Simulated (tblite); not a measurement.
# C3H10Cl2OSi2: the cost of one run

Programs: tblite 0.8.0 and PySCF 2.14.0, with density-fitted response routines of our own. Each step states its level of theory. These are calculated values for one molecule in the gas phase, unless marked as measured. Atoms are numbered from 0 throughout.

## 1. The molecule as given

18 atoms, charge 0, multiplicity 1; geometry from: force field or distance geometry start.

Bonds of the start (Å): C0–O1 1.37, O1–Si2 1.71, Si2–C3 1.89, C3–Cl4 1.78, Si2–Si5 2.23, Si5–C6 1.87, C6–Cl7 1.79, C0–H8 1.11, C0–H9 1.11, C0–H10 1.12, Si2–H11 1.48, C3–H12 1.10, C3–H13 1.10, Si5–H14 1.47, Si5–H15 1.45, C6–H16 1.12, C6–H17 1.09.

## 2. Relaxing the molecule with GFN2-xTB

What the job is given:

```
{"job": {"kind": "relax", "xc": "GFN2-xTB", "basis": "xTB"}, "charge": 0, "multiplicity": 1}
C     -2.420200    -1.159600    -0.300400
O     -1.863100    -0.863200     0.920300
Si    -0.477500     0.130300     0.824800
C     -0.859900     1.795800     0.020600
Cl     0.662600     2.698600    -0.141400
Si     1.152700    -0.804500    -0.380900
C      2.722000     0.111900     0.072400
Cl     3.905400    -0.968200     0.860300
H     -1.679900    -1.726900    -0.903100
H     -2.697100    -0.246600    -0.871100
H     -3.312500    -1.807100    -0.129000
H      0.067800     0.330400     2.181500
H     -1.272200     1.557100    -0.976400
H     -1.597200     2.360000     0.601900
H      1.233800    -2.233400    -0.065400
H      0.819800    -0.696500    -1.783100
H      2.475200     0.886300     0.847600
H      3.131600     0.641900    -0.790500
```

On the command line:

```sh
> OMP_NUM_THREADS=1 python probes_run.py task.json out
```

One launch serves the whole session: the jobs run in the order shown.

Q: Estimate the wall time and peak memory of this first job on 1 thread of Arm Neoverse N1, shared host.

About 3.5 s, with a peak of 0.18 GiB.
